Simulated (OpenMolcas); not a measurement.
**C2H6BN (SMILES [BH3-]C#[N+]C) at 3 levels**

We compute a comparison of 3 runs (HF/ANO-XS-MB, HF/ANO-XS-VDZ, HF/ANO-XS-VDZP) of C2H6BN. 

The calculation is run with OpenMolcas 26.06.

## (1) The structure to begin with

The species is C2H6BN (10 atoms), meant as a singlet with charge 0. As SMILES, `[BH3-]C#[N+]C`. The shape is that of a GFN2-xTB optimisation.

Bond lengths: B1–C2 1.507 Å, C2–N3 1.166 Å, N3–C4 1.393 Å, B1–H5 1.193 Å, B1–H6 1.193 Å, B1–H7 1.193 Å, C4–H8 1.092 Å, C4–H9 1.092 Å, C4–H10 1.092 Å. Some angles: B1–C2–N3 179.7°, C2–N3–C4 179.6°, C2–B1–H5 106.0°, C2–B1–H6 106.3°, C2–B1–H7 106.3°, N3–C4–H8 109.6°, N3–C4–H9 109.6°, N3–C4–H10 109.6°, H5–B1–H6 112.5°, H5–B1–H7 112.6°.

## (2) Energy and forces at HF/ANO-XS-MB (DKH2) (run 1)

Input file mol.xyz:

```xyz
10

B     -1.072780     1.180800    -1.293730
C     -0.283340     0.320470    -0.341760
N      0.327180    -0.349360     0.391650
C      1.050220    -1.156210     1.266500
H     -1.682220     0.427900    -1.989340
H     -1.785570     1.858750    -0.619240
H     -0.275000     1.823690    -1.904190
H      1.455470    -2.013380     0.724350
H      1.871370    -0.582090     1.700840
H      0.394670    -1.510580     2.064920
```

Input file job.inp:

```
* C2H6BN Hartree-Fock

&GATEWAY
 COORD = mol.xyz
 BASIS = ANO-XS-MB
 GROUP = NoSym

&SEWARD
 RELATIVISTIC = R02E00

&SCF
 PRORBITALS = 0

&ALASKA
```

The run is started by

```console
$ export MOLCAS_MEM=1860
$ pymolcas job.inp > job.log
```

Log:

```text
--- Start Module: gateway ---
[...]
--- Stop Module: gateway /rc=_RC_ALL_IS_WELL_ ---
[...]
      Basis functions           26
[...]
--- Start Module: scf ---
[...]
       Convergence after  10 Iterations
[...]
::    Total SCF energy                               -157.9589452204
[...]
      Total spin, S                                     0.0000000000
[...]
      Total electronic charge=   30.000000
      Total            charge=   -0.000000
[...]
      Dipole Moment (debye):
      Origin of the operator (angstrom)=    0.0355   -0.0348    0.0421
                   X=  3.7477E+00               Y= -4.1195E+00               Z=  4.5213E+00           Total=  7.1734E+00
      Quadrupole Moment (debye*angstrom):
[...]
 *              Molecular gradients               *
 **************************************************
  Irreducible representation: a
 ------------------------------------------------------------------------------------------
                              X                       Y                       Z
 ------------------------------------------------------------------------------------------
  B1                2.77070329073155E-02   -3.05854039232669E-02    3.32241695359892E-02
  C2               -1.34423895370883E-02    1.42320362258550E-02   -1.60232458873582E-02
  N3                8.66948102548726E-03   -1.00090842590443E-02    1.04801690941265E-02
  C4                1.75424335962360E-03   -2.13921489051394E-03    2.23760513596183E-03
  H5                2.85465826628040E-02    3.30661176644071E-02    3.26646469220910E-02
  H6                3.30560953821220E-02   -3.14987601578252E-02   -2.93916402323420E-02
  H7               -3.51981911341536E-02   -2.99309470861531E-02    2.86143338527820E-02
  H8               -3.33737475976374E-02    6.81072065442963E-02    3.83155040636661E-02
[...]
```

Wall time 2.3 s (1 thread of Arm Neoverse V1, shared host); peak memory 0.37 GiB.

## (3) Energy and gradient at HF/ANO-XS-VDZ (DKH2) (run 2)

mol.xyz is that of step 2.

Input file job.inp:

```
* C2H6BN Hartree-Fock
&GATEWAY
COORD
mol.xyz
BASIS
ANO-XS-VDZ
GROUP
NoSym
&SEWARD
RELATIVISTIC
R02E00
&SCF
PRORBITALS
0
&ALASKA
```

The run is started by

```console
$ export MOLCAS_MEM=1860
$ pymolcas job.inp > job.log
```

Log:

```text
--- Start Module: gateway ---
[...]
--- Stop Module: gateway /rc=_RC_ALL_IS_WELL_ ---
[...]
      Basis functions           48
[...]
--- Start Module: scf ---
[...]
       Convergence after  10 Iterations
[...]
::    Total SCF energy                               -158.3010817641
[...]
      Total spin, S                                     0.0000000000
[...]
      Total electronic charge=   30.000000
      Total            charge=   -0.000000
[...]
      Dipole Moment (debye):
      Origin of the operator (angstrom)=    0.0355   -0.0348    0.0421
                   X=  3.4999E+00               Y= -3.8521E+00               Z=  4.2255E+00           Total=  6.7040E+00
      Quadrupole Moment (debye*angstrom):
[...]
 *              Molecular gradients               *
 **************************************************
  Irreducible representation: a
 ------------------------------------------------------------------------------------------
                              X                       Y                       Z
 ------------------------------------------------------------------------------------------
  B1                1.39338732075811E-02   -1.54133357007442E-02    1.66156190555240E-02
  C2               -4.50340289617426E-02    4.90777849925932E-02   -5.38180178368286E-02
  N3                3.79764830283147E-02   -4.15855812061654E-02    4.54154745410627E-02
  C4               -1.67258829052297E-02    1.85078301412149E-02   -2.01209698503564E-02
  H5                6.85444525348733E-03    5.66248400776925E-03    7.91974771825910E-03
  H6                7.66610538321366E-03   -7.38373358294342E-03   -4.79817077709399E-03
  H7               -6.20400894401096E-03   -7.05512758917259E-03    6.94240456301931E-03
  H8                2.27451010296953E-03   -5.83659956420268E-03   -5.63638185597815E-03
[...]
```

Run time: 2.7 s. Hardware: 1 thread of Arm Neoverse V1, shared host; peak memory 0.38 GiB.

## (4) Energy and forces at HF/ANO-XS-VDZP (DKH2) (run 3)

mol.xyz is that of step 3.

Input file job.input:

```
&GATEWAY
  Coord=mol.xyz
  Basis=ANO-XS-VDZP
  Group=NoSym

&SEWARD
  Relativistic=R02E00

&SCF
  PrOrbitals=0

&ALASKA
```

The run is started by

```console
$ export MOLCAS_MEM=1860
$ pymolcas job.input > job.log
```

Log:

```text
--- Start Module: gateway ---
[...]
--- Stop Module: gateway /rc=_RC_ALL_IS_WELL_ ---
[...]
      Basis functions           86
[...]
--- Start Module: scf ---
[...]
       Convergence after  10 Iterations
[...]
::    Total SCF energy                               -158.3764535541
[...]
      Total spin, S                                     0.0000000000
[...]
      Total electronic charge=   30.000000
      Total            charge=   -0.000000
[...]
      Dipole Moment (debye):
      Origin of the operator (angstrom)=    0.0355   -0.0348    0.0421
                   X=  3.4793E+00               Y= -3.8273E+00               Z=  4.1991E+00           Total=  6.6623E+00
      Quadrupole Moment (debye*angstrom):
[...]
 *              Molecular gradients               *
 **************************************************
  Irreducible representation: a
 ------------------------------------------------------------------------------------------
                              X                       Y                       Z
 ------------------------------------------------------------------------------------------
  B1                1.99264311903189E-02   -2.19627055779190E-02    2.38522967290171E-02
  C2               -5.57500902186820E-02    6.09438039903418E-02   -6.67638225427298E-02
  N3                4.56732934736177E-02   -5.01635088133181E-02    5.47395901703593E-02
  C4               -1.74830293904846E-02    1.94399989433007E-02   -2.10828336588929E-02
  H5                5.64666079543907E-03    6.95928829380255E-03    6.46609480518001E-03
  H6                6.48908736893339E-03   -6.09512188109140E-03   -6.23112507107515E-03
  H7               -7.39295520584871E-03   -5.76960503202772E-03    5.52119795520323E-03
  H8                2.35150268655615E-03   -5.20582955223325E-03   -3.71375391953199E-03
[...]
```

Wall time 7.2 s (1 thread of Arm Neoverse V1, shared host); peak memory 0.48 GiB.

## (5) All runs side by side

```tsv
run	level	energy (Eh)	dipole moment (D)	HOMO energy (eV)	LUMO energy (eV)	wall time
1	HF/ANO-XS-MB (DKH2)	-157.958945	7.17	-12.93	2.44	2.3 s
2	HF/ANO-XS-VDZ (DKH2)	-158.301082	6.70	-11.22	3.92	2.7 s
3	HF/ANO-XS-VDZP (DKH2)	-158.376454	6.66	-11.25	4.12	7.2 s
```

## (6) Summary of results

```
                       quantity          value
            run 3: total energy  -158.37645 Eh
           run 3: dipole moment         6.66 D
             run 3: HOMO energy      -11.25 eV
             run 3: LUMO energy        4.12 eV
           run 3: HOMO–LUMO gap       15.37 eV
run 3: largest force on an atom     5.461 eV/Å
```

The dipole moment (its size) runs from 6.66 D (HF/ANO-XS-VDZP) to 7.17 D (HF/ANO-XS-MB). The HOMO–LUMO gap runs from 15.14 eV (HF/ANO-XS-VDZ) to 15.37 eV (HF/ANO-XS-VDZP). In run 1 the basis is minimal, so the values are rough. All runs together took 12 s, the longest 7.2 s.
